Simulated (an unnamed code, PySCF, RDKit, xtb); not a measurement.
# C3H10AlO+: from the formula to a structure, part 2 of 3

Only the formula C3H10AlO+ is given (charge +1). Aim: find the structure of lowest free energy at 400 K, then its properties.

xtb, the unnamed code and PySCF; isolated molecules. Earlier steps stand in the parts before.

### Step 7. Harmonic analysis of the finalists

The lowest few in one piece go on as finalists (c154b, c829d drop out). Harmonic vibrations at B3LYP/6-31G* test each finalist and give the zero-point energy and the thermal terms. The first, c527a:

The input, input.yaml:

```yaml
crystal:
  periodic: [false, false, false]
  atoms:
    - {symbol: C, position_ang: [1.649928, -1.073301, 1.474845]}
    - {symbol: C, position_ang: [-0.076217, 2.039912, 0.962999]}
    - {symbol: C, position_ang: [-0.326002, 0.405819, -2.331062]}
    - {symbol: Al, position_ang: [0.101802, 0.754752, -0.474089]}
    - {symbol: O, position_ang: [1.067142, -0.766789, 0.149694]}
    - {symbol: H, position_ang: [2.726427, -1.197101, 1.355842]}
    - {symbol: H, position_ang: [1.175632, -1.977216, 1.857356]}
    - {symbol: H, position_ang: [1.424777, -0.218302, 2.108652]}
    - {symbol: H, position_ang: [1.228876, -1.494485, -0.479059]}
    - {symbol: H, position_ang: [-0.631974, 2.917296, 0.612360]}
    - {symbol: H, position_ang: [0.895707, 2.396410, 1.326835]}
    - {symbol: H, position_ang: [-0.623028, 1.632462, 1.822656]}
    - {symbol: H, position_ang: [0.571336, 0.258545, -2.945480]}
    - {symbol: H, position_ang: [-0.874569, 1.253518, -2.757678]}
    - {symbol: H, position_ang: [-0.958564, -0.482852, -2.452133]}
basis:
  gaussian: {orbitals: 6-31G_st_-spherical.json}
total_charge: 1
hamiltonian: {xc: {name: B3LYP}}
scf: {lower_state_search: "off"}
phonons: {}
```

The basis set 6-31G* is read from a file made from the Basis Set Exchange's data (not shown).

The run is started by

```sh
$ dft run input.yaml --threads 2 --pin off --max-ram 4350MiB --events-out events.jsonl --progress --plain --runs-dir runs
```

The program printed, cut to the lines that bear on the results:

```text
Warning: RAYON_NUM_THREADS=2 ignored (pool sized by the plan → 2); use --threads N
Functional definition: B3LYP
  name "B3LYP"
[...]
1142 factors; integrals over basis functions are off by at most 4.1e-4 eV
[...]
mean field -11912.79771356 eV, -437.7872411890 hartree, gradient 8.1e-6 eV, S^2 0.000000; 0 other end points of the search recorded, 0 dependent functions left out
[...]
Atom 12 at     0.571336     0.258545    -2.945480 Å, force     0.000002     0.000024     0.000203 eV/Å
Atom 13 at    -0.874569     1.253518    -2.757678 Å, force    -0.000016    -0.000023     0.000048 eV/Å
Atom 14 at    -0.958564    -0.482852    -2.452133 Å, force     0.000182     0.000060    -0.000103 eV/Å
Dipole moment:     0.299603    -0.510087     0.135251 e Å
[...]
Checks for a lower state left out: stability, starts, cluster_reference, orbital_swaps, neighbouring_geometries, increment
```

It took 3.1 min on 2 threads of Arm Neoverse V1, shared host; peak memory 0.18 GiB.

### Step 8. Thermal terms of the finalists

At 400 K and 1 atm, ideal gas, rigid rotor and harmonic oscillator:

| label | SMILES | spin | point group | lowest mode (cm⁻¹) | zero-point (kcal/mol) | G − E (kcal/mol) |
| --- | --- | --- | --- | --- | --- | --- |
| c527a | C[OH+][Al]([CH3])[CH3] | singlet | Cs | 33 | 79.5 | 46.9 |
| c846b | C[CH2][Al]([CH3])[OH2+] | singlet | Cs | 41 | 79.4 | 47.6 |
| c846a | C[CH2][Al]([CH3])[OH2+] | singlet | Cs | 23 | 79.3 | 46.6 |
| c154a | CC[OH+][AlH][CH3] | singlet | C1 | 40 | 79.0 | 47.2 |

Chiral structures get −RT ln 2 for their mirror image.

### Step 9. Energies at the top level

Single points at CCSD(T)/def2-SVP + MP2/def2-TZVPP - MP2/def2-SVP on the refined geometries decide the order.

c527a, CCSD(T)/def2-SVP:

The input, input.yaml:

```yaml
crystal:
  periodic: [false, false, false]
  atoms:
    - symbol: C
      position_ang: [1.649928, -1.073301, 1.474845]
    - symbol: C
      position_ang: [-0.076217, 2.039912, 0.962999]
    - symbol: C
      position_ang: [-0.326002, 0.405819, -2.331062]
    - symbol: Al
      position_ang: [0.101802, 0.754752, -0.474089]
    - symbol: O
      position_ang: [1.067142, -0.766789, 0.149694]
    - symbol: H
      position_ang: [2.726427, -1.197101, 1.355842]
    - symbol: H
      position_ang: [1.175632, -1.977216, 1.857356]
    - symbol: H
      position_ang: [1.424777, -0.218302, 2.108652]
    - symbol: H
      position_ang: [1.228876, -1.494485, -0.479059]
    - symbol: H
      position_ang: [-0.631974, 2.917296, 0.612360]
    - symbol: H
      position_ang: [0.895707, 2.396410, 1.326835]
    - symbol: H
      position_ang: [-0.623028, 1.632462, 1.822656]
    - symbol: H
      position_ang: [0.571336, 0.258545, -2.945480]
    - symbol: H
      position_ang: [-0.874569, 1.253518, -2.757678]
    - symbol: H
      position_ang: [-0.958564, -0.482852, -2.452133]
basis:
  gaussian: {orbitals: def2-SVP}
correlation: {method: ccsd_t, frozen_orbitals: {C: 1, Al: 5, O: 1, H: 0}}
total_charge: 1
```

The run is started by

```sh
$ dft run input.yaml --threads 2 --pin off --max-ram 4350MiB --events-out events.jsonl --progress --plain --runs-dir runs
```

The program printed, cut to the lines that bear on the results:

```text
Warning: RAYON_NUM_THREADS=2 ignored (pool sized by the plan → 2); use --threads N
Functional definition: HF
  name "HF"
[...]
1249 factors; integrals over basis functions are off by at most 1.1e-3 eV
[...]
mean field -11858.93682274 eV, -435.8078899597 hartree, gradient 1.6e-6 eV, S^2 0.000000; 0 other end points of the search recorded, 0 dependent functions left out
9 core orbitals not correlated: weight in the atoms' cores, before any rotation towards them, 1.000 or more for the frozen orbitals, at most 0.000 for the correlated occupied ones
reference -11858.93682274 eV, -435.8078899597 hartree; 15, 15 occupied and 100, 100 virtual orbitals, 1249 factors
second order -18.49943255 eV of doubles, -0.00000000 eV of singles
cycle   1  -19.61973365 eV  change    -1.1e0 eV  update   8.7e-2
[...]
cycle   8  -20.20456950 eV  change    1.4e-6 eV  update   2.8e-5
perturbative correction -0.50680776 eV, -0.0186248418 hartree
Total energy: -11879.64820001 eV, -436.5690190356 hartree
```

Run time: 17 s. Hardware: 2 threads of Arm Neoverse V1, shared host; peak memory 0.73 GiB.

### Step 10. c527a at MP2/def2-TZVPP

The input, input.yaml:

```yaml
crystal:
  periodic: [false, false, false]
  atoms:
    - {symbol: C, position_ang: [1.649928, -1.073301, 1.474845]}
    - {symbol: C, position_ang: [-0.076217, 2.039912, 0.962999]}
    - {symbol: C, position_ang: [-0.326002, 0.405819, -2.331062]}
    - {symbol: Al, position_ang: [0.101802, 0.754752, -0.474089]}
    - {symbol: O, position_ang: [1.067142, -0.766789, 0.149694]}
    - {symbol: H, position_ang: [2.726427, -1.197101, 1.355842]}
    - {symbol: H, position_ang: [1.175632, -1.977216, 1.857356]}
    - {symbol: H, position_ang: [1.424777, -0.218302, 2.108652]}
    - {symbol: H, position_ang: [1.228876, -1.494485, -0.479059]}
    - {symbol: H, position_ang: [-0.631974, 2.917296, 0.612360]}
    - {symbol: H, position_ang: [0.895707, 2.396410, 1.326835]}
    - {symbol: H, position_ang: [-0.623028, 1.632462, 1.822656]}
    - {symbol: H, position_ang: [0.571336, 0.258545, -2.945480]}
    - {symbol: H, position_ang: [-0.874569, 1.253518, -2.757678]}
    - {symbol: H, position_ang: [-0.958564, -0.482852, -2.452133]}
basis:
  gaussian: {orbitals: def2-TZVPP}
total_charge: 1
correlation: {method: mp2, frozen_orbitals: {C: 1, Al: 5, O: 1, H: 0}}
```

The run is started by

```sh
$ dft run input.yaml --threads 2 --pin off --max-ram 4350MiB --events-out events.jsonl --progress --plain --runs-dir runs
```

The program printed, cut to the lines that bear on the results:

```text
Warning: RAYON_NUM_THREADS=2 ignored (pool sized by the plan → 2); use --threads N
[... 2 set-up lines as earlier in the session ...]
[...]
1772 factors; integrals over basis functions are off by at most 1.1e-3 eV
[...]
mean field -11867.31076891 eV, -436.1156268053 hartree, gradient 2.7e-6 eV, S^2 0.000000; 0 other end points of the search recorded, 0 dependent functions left out
9 core orbitals not correlated: weight in the atoms' cores, before any rotation towards them, 1.000 or more for the frozen orbitals, at most 0.000 for the correlated occupied ones
reference -11867.31076891 eV, -436.1156268053 hartree; 15, 15 occupied and 282, 282 virtual orbitals, 1772 factors
second order -22.96683804 eV of doubles, -0.00000000 eV of singles
Total energy: -11890.27760695 eV, -436.9596425357 hartree
```

Wall time 9 s (2 threads of Arm Neoverse V1, shared host); peak memory 0.82 GiB.

### Step 11. c846b at CCSD(T)/def2-SVP

The input, input.yaml:

```yaml
crystal:
  periodic: [false, false, false]
  atoms:
    - {symbol: C, position_ang: [-1.065966, 2.367007, -0.051369]}
    - {symbol: C, position_ang: [-1.432153, 0.874179, -0.212163]}
    - {symbol: C, position_ang: [0.595242, -2.126868, -1.130808]}
    - {symbol: Al, position_ang: [0.017074, -0.326426, -0.716954]}
    - {symbol: O, position_ang: [1.569106, 0.822235, -0.865991]}
    - {symbol: H, position_ang: [-0.321066, 2.529082, 0.738511]}
    - {symbol: H, position_ang: [-0.692006, 2.805707, -0.985576]}
    - {symbol: H, position_ang: [-1.946940, 2.951928, 0.232022]}
    - {symbol: H, position_ang: [-1.868209, 0.489632, 0.721290]}
    - {symbol: H, position_ang: [-2.230067, 0.759460, -0.960198]}
    - {symbol: H, position_ang: [0.998032, -2.204942, -2.148629]}
    - {symbol: H, position_ang: [-0.247355, -2.824100, -1.058656]}
    - {symbol: H, position_ang: [1.370992, -2.478619, -0.438902]}
    - {symbol: H, position_ang: [1.526833, 1.784609, -0.702228]}
    - {symbol: H, position_ang: [2.479523, 0.563255, -1.103476]}
basis:
  gaussian:
    orbitals: def2-SVP
total_charge: 1
magnetization:
  spin_polarized: false
  initial_magnetization: 0
correlation:
  method: ccsd_t
  frozen_orbitals: {C: 1, Al: 5, O: 1, H: 0}
```

The run is started by

```sh
$ dft run input.yaml --threads 2 --pin off --max-ram 4350MiB --events-out events.jsonl --progress --plain --runs-dir runs
```

The program printed, cut to the lines that bear on the results:

```text
Warning: RAYON_NUM_THREADS=2 ignored (pool sized by the plan → 2); use --threads N
[... 2 set-up lines as earlier in the session ...]
[...]
1252 factors; integrals over basis functions are off by at most 1.4e-3 eV
[...]
mean field -11858.93658106 eV, -435.8078810780 hartree, gradient 2.0e-6 eV, S^2 0.000000; 0 other end points of the search recorded, 0 dependent functions left out
9 core orbitals not correlated: weight in the atoms' cores, before any rotation towards them, 1.000 or more for the frozen orbitals, at most 0.000 for the correlated occupied ones
reference -11858.93658106 eV, -435.8078810780 hartree; 15, 15 occupied and 100, 100 virtual orbitals, 1252 factors
second order -18.70872139 eV of doubles, -0.00000000 eV of singles
cycle   1  -19.78987155 eV  change    -1.1e0 eV  update   8.4e-2
[...]
cycle   8  -20.34372043 eV  change    8.4e-6 eV  update   2.9e-5
perturbative correction -0.51705873 eV, -0.0190015580 hartree
Total energy: -11879.79736023 eV, -436.5745005724 hartree
```

It took 17 s on 2 threads of Arm Neoverse V1, shared host; peak memory 0.73 GiB.

### Step 12. Putting it together

Energies in kcal/mol from c846a; G adds the thermal terms to the CCSD(T)/def2-SVP + MP2/def2-TZVPP - MP2/def2-SVP energy. The columns left of the relaxed level are at the tight-binding geometries.

```
label                   SMILES     spin  GFN2-xTB  HF/STO-3G  r2SCAN-D4/def2-SVP  B3LYP/6-31G*  HF/def2-SVP  MP2/def2-SVP  CCSD(T)/def2-SVP + MP2/def2-TZVPP - MP2/def2-SVP     G  share at equilibrium     T1
c846a  C[CH2][Al]([CH3])[OH2+]  singlet       0.0        0.0                 0.0           0.0          0.0           0.0                                               0.0   0.0                59.2 %  0.009
c846b  C[CH2][Al]([CH3])[OH2+]  singlet       0.0       -0.2                -1.4          -0.5         -0.1          -0.6                                              -0.7   0.3                39.3 %  0.009
c527a   C[OH+][Al]([CH3])[CH3]  singlet      -2.2       -5.5                 2.5          -1.9         -0.2           4.2                                               2.6   2.9                 1.5 %  0.009
c154a        CC[OH+][AlH][CH3]  singlet      -9.7        2.2                11.6           5.4          6.2          11.5                                              11.3  11.9               < 0.1 %  0.009
```

Lowest found: c846a, `C[CH2][Al]([CH3])[OH2+]`, a singlet of point group Cs. Bond lengths: C1–C2 1.548 Å, C2–Al4 1.947 Å, C3–Al4 1.937 Å, Al4–O5 1.945 Å, C1–H6 1.095 Å, C1–H7 1.095 Å, C1–H8 1.095 Å, C2–H9 1.100 Å, C2–H10 1.100 Å, C3–H11 1.097 Å, C3–H12 1.098 Å, C3–H13 1.096 Å, O5–H14 0.976 Å, O5–H15 0.976 Å. Some angles: C1–C2–Al4 114.4°, C2–Al4–C3 147.7°, C2–Al4–O5 106.6°, C3–Al4–O5 105.7°, C1–C2–H9 109.9°, C1–C2–H10 109.9°, Al4–C2–H9 108.5°, Al4–C2–H10 108.4°, C2–C1–H6 112.0°, C2–C1–H7 112.0°.

```xyz
15

C    -1.3127   -0.3726    0.2842
C    -0.3153    0.4993   -0.5167
C     2.5649   -1.8714   -0.5483
Al    1.4173   -0.3354   -0.8215
O     2.4681    0.9286   -1.8614
H    -1.5400   -1.3132   -0.2284
H    -0.9357   -0.6163    1.2830
H    -2.2587    0.1624    0.4157
H    -0.7497    0.7670   -1.4915
H    -0.1533    1.4561    0.0021
H     3.4834   -1.6091   -0.0079
H     2.8602   -2.3386   -1.4965
H     2.0466   -2.6350    0.0427
H     3.3848    0.7826   -2.1644
H     2.1633    1.8061   -2.1618
```

### Step 13. Density, orbitals and dipole (PBE0/def2-SVPD)

The input, input.yaml:

```yaml
crystal:
  periodic: [false, false, false]
  atoms:
    - {symbol: C, position_ang: [-1.312708, -0.372586, 0.284154]}
    - {symbol: C, position_ang: [-0.315339, 0.499319, -0.516679]}
    - {symbol: C, position_ang: [2.564921, -1.871411, -0.548308]}
    - {symbol: Al, position_ang: [1.417333, -0.335436, -0.821539]}
    - {symbol: O, position_ang: [2.468076, 0.928593, -1.861439]}
    - {symbol: H, position_ang: [-1.539984, -1.313192, -0.228423]}
    - {symbol: H, position_ang: [-0.935721, -0.616266, 1.282975]}
    - {symbol: H, position_ang: [-2.258685, 0.162434, 0.415712]}
    - {symbol: H, position_ang: [-0.749748, 0.766970, -1.491539]}
    - {symbol: H, position_ang: [-0.153277, 1.456119, 0.002058]}
    - {symbol: H, position_ang: [3.483397, -1.609139, -0.007878]}
    - {symbol: H, position_ang: [2.860245, -2.338578, -1.496492]}
    - {symbol: H, position_ang: [2.046573, -2.635044, 0.042725]}
    - {symbol: H, position_ang: [3.384814, 0.782603, -2.164407]}
    - {symbol: H, position_ang: [2.163322, 1.806105, -2.161827]}
basis:
  gaussian: {orbitals: def2-SVPD}
total_charge: 1
hamiltonian: {xc: pbe0}
output: {forces: true, orbitals: {seedname: orbitals}}
```

The run is started by

```sh
$ dft run input.yaml --threads 2 --pin off --max-ram 4350MiB --events-out events.jsonl --progress --plain --runs-dir runs
```

The program printed, cut to the lines that bear on the results:

```text
Warning: RAYON_NUM_THREADS=2 ignored (pool sized by the plan → 2); use --threads N
Functional definition: PBE0
  name "PBE0"
[...]
1577 factors; their error is unknown
[...]
mean field -11897.87865013 eV, -437.2389757204 hartree, gradient 7.3e-5 eV, S^2 0.000000; 0 other end points of the search recorded, 0 dependent functions left out
[...]
reference -11897.87869378 eV, -437.2389773247 hartree; 24, 24 occupied and 163, 163 virtual orbitals, 1577 factors
[...]
Atom 10 at     3.483397    -1.609139    -0.007878 Å, force     0.136226     0.048327     0.068522 eV/Å
Atom 11 at     2.860245    -2.338578    -1.496492 Å, force     0.048104    -0.054645    -0.142146 eV/Å
Atom 12 at     2.046573    -2.635044     0.042725 Å, force    -0.074649    -0.109431     0.084704 eV/Å
Atom 13 at     3.384814     0.782603    -2.164407 Å, force    -0.382086     0.069918     0.121949 eV/Å
Atom 14 at     2.163322     1.806105    -2.161827 Å, force     0.131421    -0.357752     0.119731 eV/Å
Dipole moment:     0.810852     0.562451    -0.599140 e Å
```

Run time: 7.2 s. Hardware: 2 threads of Arm Neoverse V1, shared host; peak memory 0.5 GiB.

(Part 2 of 3 ends here.)
